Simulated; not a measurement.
# ScAg2: one candidate structure, part 3 of 3

Where does ScAg2 go from the start given, 2H molybdenite type (P6_3/mmc, No. 194)?

DFT PBE, scalar-relativistic, plane waves, PAW. The steps go on from the part before.

## Step 4: Full relaxation

input.yaml

```yaml
crystal:
  lattice:
    - [3.1135538978, 0.0, 0.0]
    - [-1.5567769489, 2.6964167716, 0.0]
    - [0.0, 0.0, 14.2227834972]
  atoms:
    - { symbol: Sc, position: [0.3333333333, 0.6666666667, 0.25] }
    - { symbol: Sc, position: [0.6666666667, 0.3333333333, 0.75] }
    - { symbol: Ag, position: [0.3333333333, 0.6666666667, 0.5827182767] }
    - { symbol: Ag, position: [0.6666666667, 0.3333333333, 0.0827182767] }
    - { symbol: Ag, position: [0.3333333333, 0.6666666667, 0.9172817233] }
    - { symbol: Ag, position: [0.6666666667, 0.3333333333, 0.4172817233] }
basis:
  ecutwfc: 420
kpoints:
  mp_grid: { grid: [12, 12, 4] }
hamiltonian:
  xc: pbe
scf:
  occupations: { method: gaussian, width: 0.1 }
output:
  forces: true
  stress: true
  eigenvalues: true
  write_density: true
  write_potential: true
  elf: true
  volumetric_format: npy
relax:
  adjacent_minimum: "off"
  f_tol: 0.01
  max_steps: 80
  cell: { stress_tol: 0.05 }
```

Command:

```bash
$ dft run input.yaml --threads 1 --pin off --max-ram 2560MiB --backend cpu --events-out ev --progress --plain --runs-dir out
```

The log of the run:

```text
Warning: RAYON_NUM_THREADS=1 ignored (pool sized by the plan → 1); use --threads N
Engine: dft, x86_64-unknown-linux-gnu
Pseudopotentials: kind: paw
Pseudopotential: Sc, paw, valence charge 11, recommended cutoff 420 eV (normal), Sc.paw
Pseudopotential: Ag, paw, valence charge 19, recommended cutoff 420 eV (normal), Ag.paw
Functional definition: PBE
  parameter kappa = 0.804
  parameter beta = 0.06672455060314922
  exchange = pbe_x(kappa = kappa, mu = beta*pi^2/3)
  correlation = pbe_c(beta = beta)
Crystal: 6 atoms, lattice volume = 119.407 Å³
Basis set: ecut = 420 eV, 2339 PW (Γ), exchange–correlation on 48×48×192 points (8 copies of the dense FFT grid, shifted against one another)
Bands: 59, of which v1, the nominal top of the filled ones, is band 49 counted from 1 (48 counted from 0)
Symmetry: 24 space group operations
Space group: P63/mmc (ITA 194), of the structure as read, at distance tolerance 4.9e-5 Å
k-points: 57 of 576
Non-local potential: Sc, projectors of the file, l = 0: 3, l = 1: 2, l = 2: 3, l = 3: 1
Non-local potential: Ag, projectors of the file, l = 0: 3, l = 1: 2, l = 2: 2, l = 3: 1
PAW form: soft (Blöchl's): semilocal exchange-correlation on the pseudo side does not see the compensation charge
PAW one-centre angular grid: Sc, 590 points (default); XC on 64 Gauss nodes
PAW one-centre angular grid: Ag, 590 points (default); XC on 64 Gauss nodes
Initial density: superposition of atomic densities (neutral atoms: chi_scale 0, normalization atom), corrected by the library's trained network
Initial wavefunctions: pseudopotential atomic-orbital guess
Functional: x = pbe(κ = 0.804, μ = 0.2195149727645171), c = pbe(β = 0.06672455060314922)
SCF iter   1: F=—  HF=-34633.932205 eV  |F-HF|=—  |Δ(HF+E_count)|=         —  Δρ=3.10e-3  dr2=2.76e-2  ethr=1.77e-3  ⟨swp⟩=3.9  Hψ=9528  notcnv=0
preconditioner: auto → Kerker (q_TF=auto, 2.640 Å⁻¹)  [metal: Δε(μ)=0.006 eV  Ē_g=6.005 eV  σ=0.100 eV  W_gap=0.03  n_scr=40 (ndim 8)  ℏωp=24.0 eV  f_vac=0.000  D(μ)=5.63/eV (n_scr^D=54)]
SCF iter   2: F=—  HF=-34633.931536 eV  |F-HF|=—  |Δ(HF+E_count)|=   6.69e-4  Δρ=1.89e-3  dr2=1.21e-2  ethr=2.82e-5  ⟨swp⟩=1.2  Hψ=3895  notcnv=0
SCF iter   3: F=—  HF=-34633.930164 eV  |F-HF|=—  |Δ(HF+E_count)|=   1.37e-3  Δρ=3.70e-4  dr2=2.47e-4  ethr=1.24e-5  ⟨swp⟩=2.0  Hψ=3368  notcnv=0
SCF iter   4: F=—  HF=-34633.930170 eV  |F-HF|=—  |Δ(HF+E_count)|=   5.78e-6  Δρ=1.27e-4  dr2=1.75e-5  ethr=2.52e-7  ⟨swp⟩=2.0  Hψ=4537  notcnv=0
SCF iter   5: F=—  HF=-34633.930099 eV  |F-HF|=—  |Δ(HF+E_count)|=   7.13e-5  Δρ=4.83e-5  dr2=2.83e-6  ethr=1.79e-8  ⟨swp⟩=2.3  Hψ=5512  notcnv=0
SCF iter   6: F=—  HF=-34633.930099 eV  |F-HF|=—  |Δ(HF+E_count)|=   9.14e-8  Δρ=1.25e-5  dr2=2.39e-7  ethr=2.89e-9  ⟨swp⟩=2.0  Hψ=4537  notcnv=0
SCF iter   7: F=-34633.930099 eV  HF=-34633.930099 eV  |F-HF|=1.16e-8  |Δ(HF+E_count)|=   2.46e-9  Δρ=4.22e-6  dr2=3.18e-8  ethr=1.02e-10  ⟨swp⟩=11.0  Hψ=19382  notcnv=0
SCF 1 converged in 7 iterations: F = -34633.930099 eV  dr2 = 3.18e-8
relax step   1: F+E_penalty+E_count = -34633.93009886 eV  Δ(F+E_penalty+E_count) = +0.000e0 eV  max|allowed force component| = 1.998e-2 eV/Å  Δτ_max = 0.0000 Å  P = -0.216 GPa  Ω = 119.407 Å³  (7 SCF iters, dr2 threshold 1.00e-7 eV, accepted)
Crystal: 6 atoms, lattice volume = 118.830 Å³
Basis set: ecut = 420 eV, 2315 PW (Γ), exchange–correlation on 48×48×192 points (8 copies of the dense FFT grid, shifted against one another)
Initial density: handed on by an earlier stage of this run
Initial wavefunctions: those handed on with the density
iter 1 solved again at ethr=7.81e-6 eV; its pass at ethr=3.10e-3 eV (dr2=7.66e-3 eV) is discarded
SCF iter   1: F=—  HF=-34633.931847 eV  |F-HF|=—  |Δ(HF+E_count)|=         —  Δρ=1.27e-3  dr2=8.44e-3  ethr=7.81e-6  ⟨swp⟩=2.7  Hψ=13018  notcnv=0
preconditioner: auto → Kerker (q_TF=auto, 2.642 Å⁻¹)  [metal: Δε(μ)=0.004 eV  Ē_g=6.040 eV  σ=0.100 eV  W_gap=0.02  n_scr=40 (ndim 8)  ℏωp=24.1 eV  f_vac=0.000  D(μ)=5.68/eV (n_scr^D=66)]
SCF iter   2: F=—  HF=-34633.931176 eV  |F-HF|=—  |Δ(HF+E_count)|=   6.70e-4  Δρ=6.33e-4  dr2=3.06e-3  ethr=7.81e-6  ⟨swp⟩=1.0  Hψ=3363  notcnv=0
SCF iter   3: F=—  HF=-34633.930824 eV  |F-HF|=—  |Δ(HF+E_count)|=   3.52e-4  Δρ=1.91e-4  dr2=2.48e-4  ethr=3.13e-6  ⟨swp⟩=1.7  Hψ=3427  notcnv=0
SCF iter   4: F=—  HF=-34633.930742 eV  |F-HF|=—  |Δ(HF+E_count)|=   8.16e-5  Δρ=6.66e-5  dr2=6.51e-6  ethr=2.53e-7  ⟨swp⟩=1.9  Hψ=3778  notcnv=0
iter 5 did not close the SCF: its close was put off for the readings that it lacked (scf_convergence_deferred on its scf_iter line)
SCF iter   5: F=-34633.930741 eV  HF=-34633.930742 eV  |F-HF|=1.78e-7  |Δ(HF+E_count)|=   8.85e-7  Δρ=1.92e-5  dr2=4.43e-7  ethr=6.64e-9  ⟨swp⟩=2.0  Hψ=4777  notcnv=0
SCF iter   6: F=-34633.930741 eV  HF=-34633.930741 eV  |F-HF|=1.11e-8  |Δ(HF+E_count)|=   2.04e-8  Δρ=3.89e-6  dr2=2.96e-8  ethr=4.52e-10  ⟨swp⟩=5.2  Hψ=19443  notcnv=0
SCF 2 converged in 6 iterations: F = -34633.930741 eV  dr2 = 2.96e-8
relax step   2: F+E_penalty+E_count = -34633.93074149 eV  Δ(F+E_penalty+E_count) = -6.426e-4 eV  max|allowed force component| = 1.063e-2 eV/Å  Δτ_max = 0.0042 Å  P = +0.182 GPa  Ω = 118.830 Å³  energy of the carried Pulay correction = +1.740e-4 eV  (6 SCF iters, dr2 threshold 4.64e-7 eV, accepted)
Crystal: 6 atoms, lattice volume = 119.110 Å³
iter 1 solved again at ethr=1.83e-6 eV; its pass at ethr=3.10e-3 eV (dr2=1.80e-3 eV) is discarded
SCF iter   1: F=—  HF=-34633.931189 eV  |F-HF|=—  |Δ(HF+E_count)|=         —  Δρ=5.76e-4  dr2=1.88e-3  ethr=1.83e-6  ⟨swp⟩=1.0  Hψ=9561  notcnv=0
preconditioner: auto → Kerker (q_TF=auto, 2.641 Å⁻¹)  [metal: Δε(μ)=0.002 eV  Ē_g=6.077 eV  σ=0.100 eV  W_gap=0.01  n_scr=40 (ndim 8)  ℏωp=24.1 eV  f_vac=0.000  D(μ)=5.58/eV (n_scr^D=54)]
SCF iter   2: F=—  HF=-34633.931049 eV  |F-HF|=—  |Δ(HF+E_count)|=   1.40e-4  Δρ=2.99e-4  dr2=7.16e-4  ethr=1.83e-6  ⟨swp⟩=1.0  Hψ=3363  notcnv=0
SCF iter   3: F=—  HF=-34633.930967 eV  |F-HF|=—  |Δ(HF+E_count)|=   8.17e-5  Δρ=5.81e-5  dr2=3.09e-5  ethr=7.30e-7  ⟨swp⟩=1.8  Hψ=3459  notcnv=0
SCF iter   4: F=—  HF=-34633.930873 eV  |F-HF|=—  |Δ(HF+E_count)|=   9.45e-5  Δρ=2.36e-5  dr2=8.02e-7  ethr=3.15e-8  ⟨swp⟩=2.0  Hψ=3989  notcnv=0
SCF iter   5: F=—  HF=-34633.930873 eV  |F-HF|=—  |Δ(HF+E_count)|=   8.53e-8  Δρ=6.76e-6  dr2=9.65e-8  ethr=8.18e-10  ⟨swp⟩=2.0  Hψ=4766  notcnv=0
SCF iter   6: F=-34633.930873 eV  HF=-34633.930873 eV  |F-HF|=1.80e-9  |Δ(HF+E_count)|=   4.67e-9  Δρ=1.44e-6  dr2=4.56e-9  ethr=9.44e-11  ⟨swp⟩=6.3  Hψ=16522  notcnv=0
SCF 3 converged in 6 iterations: F = -34633.930873 eV  dr2 = 4.56e-9
relax step   3: F+E_penalty+E_count = -34633.93087275 eV  Δ(F+E_penalty+E_count) = -1.313e-4 eV  max|allowed force component| = 1.685e-3 eV/Å  Δτ_max = 0.0012 Å  P = +0.021 GPa  Ω = 119.110 Å³  energy of the carried Pulay correction = +8.943e-5 eV  (6 SCF iters, dr2 threshold 9.26e-8 eV, accepted)
Initial wavefunctions: pseudopotential atomic-orbital guess (no wavefunctions were taken with the density)
iter 1 solved again at ethr=9.10e-9 eV; its pass at ethr=3.10e-3 eV (dr2=8.92e-6 eV) is discarded
SCF iter   1: F=—  HF=-34633.930878 eV  |F-HF|=—  |Δ(HF+E_count)|=         —  Δρ=7.73e-6  dr2=1.66e-8  ethr=9.10e-9  ⟨swp⟩=3.1  Hψ=18241  notcnv=0
preconditioner: auto → Kerker (q_TF=auto, 2.641 Å⁻¹)  [metal: Δε(μ)=0.002 eV  Ē_g=6.061 eV  σ=0.100 eV  W_gap=0.01  n_scr=40 (ndim 8)  ℏωp=24.1 eV  f_vac=0.000  D(μ)=5.62/eV (n_scr^D=54)]
SCF iter   2: F=—  HF=-34633.930793 eV  |F-HF|=—  |Δ(HF+E_count)|=   8.50e-5  Δρ=4.18e-6  dr2=5.63e-9  ethr=1.70e-11  ⟨swp⟩=2.1  Hψ=6169  notcnv=0
SCF iter   3: F=—  HF=-34633.930793 eV  |F-HF|=—  |Δ(HF+E_count)|=   4.18e-9  Δρ=7.22e-7  dr2=7.82e-10  ethr=5.75e-12  ⟨swp⟩=2.3  Hψ=5322  notcnv=0
SCF iter   4: F=—  HF=-34633.930793 eV  |F-HF|=—  |Δ(HF+E_count)|=  4.37e-11  Δρ=3.14e-7  dr2=2.26e-10  ethr=1.00e-12  ⟨swp⟩=1.0  Hψ=3363  notcnv=0
iter 5 did not close the SCF: its close was put off for the readings that it lacked (scf_convergence_deferred on its scf_iter line)
SCF iter   5: F=-34633.930793 eV  HF=-34633.930793 eV  |F-HF|=1.46e-11  |Δ(HF+E_count)|=    0.00e0  Δρ=7.13e-8  dr2=5.55e-12  ethr=1.00e-12  ⟨swp⟩=1.0  Hψ=3363  notcnv=0
SCF iter   6: F=-34633.930793 eV  HF=-34633.930793 eV  |F-HF|=7.28e-12  |Δ(HF+E_count)|=  7.28e-12  Δρ=1.52e-8  dr2=2.77e-13  ethr=1.00e-12  ⟨swp⟩=3.4  Hψ=11422  notcnv=0
SCF 4 converged in 6 iterations: F = -34633.930793 eV  dr2 = 2.77e-13
relax step   4: F+E_penalty+E_count = -34633.93079306 eV  Δ(F+E_penalty+E_count) = +7.969e-5 eV  max|allowed force component| = 1.694e-3 eV/Å  Δτ_max = 0.0000 Å  P = +0.022 GPa  Ω = 119.110 Å³  stress off target by 4.18e-2 GPa  SCF on the basis re-selected at this cell (its energy is not comparable with the rows above)  (6 SCF iters)
basis re-selected at this cell: Δ(F+E_penalty+E_count) = +7.969e-5 eV, ΔP = +0.000 GPa vs the last step (what re-selecting the basis moved, of the pressure what is left beyond the Pulay correction that the steps carried, after the strain that the cell walked since its last selection, with what the two solves' SCF thresholds leave and, on support functions, any second-order correction that the steps lacked; it is no measure of the basis error at this ecutwfc). This SCF's stress stands 4.18e-2 GPa from its target on what of the cell is left free (relax.cell.stress_tol is 5.00e-2 GPa) and its largest allowed force component is 1.69e-3 eV/Å (relax.f_tol is 1.00e-2 eV/Å): within both
SCF converged after 6 iterations
Free energy (F): -34633.930793 eV
Harris-Foulkes:  -34633.930793 eV  (|F-HF|=7.28e-12)
Internal energy: -34633.902693 eV  (E = F + TS)
E sigma→0 (E₀):  -34633.916743 eV
Entropy (-TS):   -0.028100 eV (-4.683 meV/atom)
Fermi energy:    13.827943 eV
--- Per-component energies (eV) ---
  E_band       = -1452.611105
  E_kinetic    = 2630.491414
  E_local      = -12319.676186  (includes V_loc(G=0)·N_el)
  E_nonlocal   = 485.009279
  E_hartree    = 5413.169314
  E_xc         = -948.300428
  E_vxc        = -1198.017814  (∫ρ·V_xc dr)
  E_paw        = -17517.753342  (= ΣΔE_a)
  E_vpaw       = -1876.757687  (= ΣTr[D̂ρ^β])
  E_aug_tail   = 0.001277  (compensation charges beyond the density's cutoff)
  E_ewald      = -12376.844020
  E_smearing   = -0.028100  (= −TS)
  E_closure    = 0.000000  (closes the sum)
  Σ components = -34633.930793   (vs F -34633.930793, Δ=0.00e0)
--- Forces (eV/Å), atoms counted from 1 ---
  atom   1  Sc     0.00000000    -0.00000000     0.00000000
  atom   2  Sc    -0.00000000     0.00000000     0.00000000
  atom   3  Ag     0.00000000    -0.00000000    -0.00169436
  atom   4  Ag    -0.00000000    -0.00000000    -0.00169436
  atom   5  Ag     0.00000000    -0.00000000     0.00169436
  atom   6  Ag     0.00000000    -0.00000000     0.00169436
  max |Σ_I F_I| component: 4.63e-17 eV/Å
--- Stress (GPa, compression-positive) ---
        0.041820      -0.000000      -0.000000
       -0.000000       0.041820      -0.000000
        0.000000      -0.000000      -0.018424
  P = ⅓ Tr σ = 0.0217 GPa (0.217 kbar)
--- Band table (eV; the first three rows and the last of 57) ---
  k-point 0: bands = ["-78.2559", "-78.2559", "-78.2500", "-78.2500", "-41.8019", "-41.8017", "-41.7451", "-41.7448", "-41.6757", "-41.6757", "-41.6757", "-41.6757", "-41.6645", "-41.6645", "-41.6645", "-41.6645", "-35.7236", "-35.7236", "-14.3742", "-14.3741", "-14.1175", "-14.1175", "-14.1175", "-14.1175", "7.0109", "7.5469", "7.9528", "8.0785", "8.5607", "8.7846", "9.1563", "9.1594", "9.1594", "9.1828", "9.1828", "9.2053", "9.2053", "9.2163", "9.2163", "9.7066", "9.7066", "9.7295", "9.7295", "10.1338", "10.1338", "10.1580", "10.1580", "10.9251", "10.9553", "13.4643", "14.2127", "14.5510", "15.4598", "15.4598", "15.4807", "15.4807", "16.9966", "16.9966", "17.0048"]
  k-point 1: bands = ["-78.2559", "-78.2559", "-78.2500", "-78.2500", "-41.8019", "-41.8017", "-41.7450", "-41.7448", "-41.6757", "-41.6757", "-41.6757", "-41.6757", "-41.6645", "-41.6645", "-41.6645", "-41.6645", "-35.7236", "-35.7236", "-14.3742", "-14.3741", "-14.1175", "-14.1175", "-14.1175", "-14.1175", "7.0621", "7.4145", "8.0010", "8.0707", "8.6488", "8.7800", "9.1626", "9.1626", "9.1791", "9.1791", "9.2070", "9.2070", "9.2148", "9.2148", "9.2562", "9.7101", "9.7101", "9.7263", "9.7263", "10.1374", "10.1374", "10.1545", "10.1545", "10.2209", "11.7162", "13.1445", "14.3296", "14.5308", "15.4629", "15.4629", "15.4777", "15.4777", "16.9979", "16.9979", "17.0036"]
  k-point 2: bands = ["-78.2559", "-78.2559", "-78.2500", "-78.2500", "-41.8018", "-41.8018", "-41.7449", "-41.7449", "-41.6757", "-41.6757", "-41.6757", "-41.6757", "-41.6645", "-41.6645", "-41.6645", "-41.6645", "-35.7236", "-35.7236", "-14.3741", "-14.3741", "-14.1175", "-14.1175", "-14.1175", "-14.1175", "7.2081", "7.2081", "8.0470", "8.0470", "8.7499", "8.7499", "9.1706", "9.1706", "9.1706", "9.1706", "9.2110", "9.2110", "9.2110", "9.2110", "9.6241", "9.6241", "9.7183", "9.7183", "9.7183", "9.7183", "10.1460", "10.1460", "10.1460", "10.1460", "12.4844", "12.4844", "14.4623", "14.4623", "15.4703", "15.4703", "15.4703", "15.4703", "17.0007", "17.0007", "17.0007"]
  k-point 56: bands = ["-78.2490", "-78.2490", "-78.2490", "-78.2490", "-41.7716", "-41.7716", "-41.7716", "-41.7716", "-41.7143", "-41.7143", "-41.7005", "-41.7005", "-41.7005", "-41.7005", "-41.6951", "-41.6951", "-35.6443", "-35.6443", "-14.4501", "-14.4501", "-14.4473", "-14.4473", "-14.2887", "-14.2887", "8.4486", "8.4486", "8.6530", "8.6530", "8.6556", "8.6556", "9.0456", "9.0456", "9.1827", "9.1827", "9.2351", "9.2351", "9.3167", "9.3167", "9.8845", "9.8845", "9.9535", "9.9535", "10.0054", "10.0054", "13.8288", "13.8288", "14.0630", "14.0630", "14.0981", "14.0981", "14.6883", "14.6883", "15.4008", "15.4008", "16.4870", "16.4870", "17.6453", "17.6453", "17.7762"]
--- Relaxed structure (3 steps of the walk, 3 accepted, 1 SCFs on fresh bases) ---
  F+E_penalty+E_count = -34633.93079306 eV   max|allowed force component| = 1.694e-3 eV/Å   (the final SCF, on the basis selected at the relaxed cell)
  cell:  # Å, volume = 119.1096 Å³
    - [3.115207229499249, 0.0, 0.0]
    - [-1.5576036147496246, 2.6978485987992897, 0.0]
    - [0.0, 0.0, 14.172357424101017]
  atoms:
    - { symbol: Sc, position: [0.33333333333333337, 0.6666666666666667, 0.25] }
    - { symbol: Sc, position: [0.6666666666666665, 0.33333333333333337, 0.7500000000000001] }
    - { symbol: Ag, position: [0.33333333333333337, 0.6666666666666667, 0.5829322611734551] }
    - { symbol: Ag, position: [0.6666666666666665, 0.33333333333333337, 0.08293226117345504] }
    - { symbol: Ag, position: [0.33333333333333337, 0.6666666666666667, 0.917067738826545] }
    - { symbol: Ag, position: [0.6666666666666665, 0.33333333333333337, 0.4170677388265451] }
```

It took 39 s on 1 thread of Intel Xeon 6975P-C (Granite Rapids), shared host; peak memory 0.63 GiB.

The steps of the relaxation:

| step | E - E(step 1) (eV/cell) | largest force component (eV/Å) | pressure (GPa) | volume (Å³) |
| --- | --- | --- | --- | --- |
| 1 | 0.0000 | 0.0200 | -0.22 | 119.41 |
| 2 | -0.0006 | 0.0106 | 0.18 | 118.83 |
| 3 | -0.0008 | 0.0017 | 0.02 | 119.11 |
| 4 | -0.0007 | 0.0017 | 0.02 | 119.11 |

Step 1 is the start. Step 4 repeats the geometry before it on a plane-wave basis chosen anew for that cell, so its energy need not be comparable with the rows above.

|  | before | after | change |
| --- | --- | --- | --- |
| a (Å) | 3.114 | 3.115 | +0.1 % |
| b (Å) | 3.114 | 3.115 | +0.1 % |
| c (Å) | 14.223 | 14.172 | -0.4 % |
| volume (Å³/atom) | 19.90 | 19.85 | -0.2 % |
| shortest distance (Å) | 2.961 | 2.960 | 0.0 % |
| space group (0.01 Å) | P6_3/mmc | P6_3/mmc | same |

The run keeps the 24 symmetry operations of the start, so it could not have lowered the symmetry.

Density in a lattice plane of the grid's cell (edges 3.12 and 14.17 Å, at 0.333 of the third edge), which holds Sc and Ag.

Ten even steps from ' ' (0.11 e/Å³) to '@' (16.06 e/Å³):
```
            
            
            
        ..  
      ::==::
        ..  
            
            
            
            
      ::++::
      --@@--
            
            
            
            
            
      --@@--
      ::++::
            
```
Columns run along the first of these edges and rows up along the second, over one cell in 6 and 20 even steps from the bottom left corner. Atoms in the plane (fractional): Sc at (0.67, 0.75), Ag at (0.67, 0.08), Ag at (0.67, 0.42).

ELF in the same plane.

Ten even steps from ' ' (0.09) to '@' (0.77):
```
..::........
::--::......
::::::..  ..
  --  ==%%==
  ....@@  %%
  --  ==%%==
::::::..  ..
::--::......
..::........
        ..  
......++##++
::..::**@@**
::::::::--::
      ==++==
  ==..::##::
      ==++==
::..::::--::
::..::**@@**
......++##++
        ..  
```
Columns run along the first of these edges and rows up along the second, over one cell in 6 and 20 even steps from the bottom left corner. Atoms in the plane (fractional): Sc at (0.67, 0.75), Ag at (0.67, 0.08), Ag at (0.67, 0.42).

Both are smooth fields of the valence electrons: close to the nuclei they are not physical.

Maxima of ELF outside the ion cores: 0.59 between the atoms, 1.8 Å from Sc.

## Step 5: Changing settings: mp_grid.grid [18, 18, 6], dr2_threshold 1.0e-08

input.yaml

```yaml
crystal:
  lattice:
    - [3.1152072295, 0.0, 0.0]
    - [-1.5576036147, 2.6978485988, 0.0]
    - [0.0, 0.0, 14.1723574241]
  atoms:
    - { symbol: Sc, position: [0.3333333333, 0.6666666667, 0.25] }
    - { symbol: Sc, position: [0.6666666667, 0.3333333333, 0.75] }
    - { symbol: Ag, position: [0.3333333333, 0.6666666667, 0.5829322612] }
    - { symbol: Ag, position: [0.6666666667, 0.3333333333, 0.0829322612] }
    - { symbol: Ag, position: [0.3333333333, 0.6666666667, 0.9170677388] }
    - { symbol: Ag, position: [0.6666666667, 0.3333333333, 0.4170677388] }
basis:
  ecutwfc: 420
kpoints:
  mp_grid: { grid: [18, 18, 6] }
hamiltonian:
  xc: pbe
scf:
  occupations: { method: gaussian, width: 0.1 }
  convergence: { dr2_threshold: 1.0e-08 }
output:
  forces: true
  eigenvalues: true
  stress: true
```

Command:

```bash
$ dft run input.yaml --threads 1 --pin off --max-ram 2560MiB --backend cpu --events-out ev --progress --plain --runs-dir out
```

The log of the run, shortened:

```text
Warning: output.stress: scf.convergence.dr2_threshold = 1e-8 eV is looser than the 6e-10 eV advised for a printed stress (1e-10 eV for each atom of the cell: 6). What an SCF threshold leaves in a stress goes as its square root, and in the free energy as the threshold itself, and one [...]
Warning: RAYON_NUM_THREADS=1 ignored (pool sized by the plan → 1); use --threads N
[...]
[... 3 set-up lines as earlier in the session ...]
[...]
Fermi energy:    13.832275 eV
[...]
--- Forces (eV/Å), atoms counted from 1 ---
  atom   1  Sc    -0.00000000     0.00000000    -0.00000000
  atom   2  Sc     0.00000000    -0.00000000     0.00000000
  atom   3  Ag     0.00000000    -0.00000000    -0.00108733
  atom   4  Ag    -0.00000000    -0.00000000    -0.00108733
  atom   5  Ag     0.00000000     0.00000000     0.00108733
  atom   6  Ag    -0.00000000     0.00000000     0.00108733
[...]
--- Stress (GPa, compression-positive) ---
        0.041330      -0.000000       0.000000
       -0.000000       0.041330      -0.000000
        0.000000      -0.000000       0.044693
  P = ⅓ Tr σ = 0.0425 GPa (0.425 kbar)
--- Band table (eV; the first three rows and the last of 148) ---
[...]
```

It took 22 s on 1 thread of Intel Xeon 6975P-C (Granite Rapids), shared host; peak memory 0.92 GiB.

```csv
run,ending,energy change,pressure (GPa),gap (eV),force (eV/Å),cycles,time
step 4,converged,0,0.0,0.00,0.00,-,39 s
variant,converged,+0.3 meV/atom,0.0,0.00,0.00,8,22 s
```

Changing the k-point mesh and convergence setting leaves the energy as it was (+0.3 meV/atom).

## Step 6: Results

This closing draws on all 3 parts. Changes of volume or cell count from the first structure of part 1.

Formation energies count from the elements, computed with the same settings in runs not shown here.

| quantity | value |
| --- | --- |
| cell | a = 3.115 Å, b = 3.115 Å, c = 14.172 Å, α = 90.00°, β = 90.00°, γ = 120.00° |
| space group | P6_3/mmc (No. 194) |
| volume | 19.85 Å³/atom |
| gap on the mesh | none (metal) |
| formation energy from the elements | -0.015 eV/atom |

In words: The space group stayed P6_3/mmc, and from the first guess the volume went from 18.07 to 19.85 Å³/atom. With -0.02 eV/atom it lies under the elements, which doesn't yet make it stable against other compounds of them.
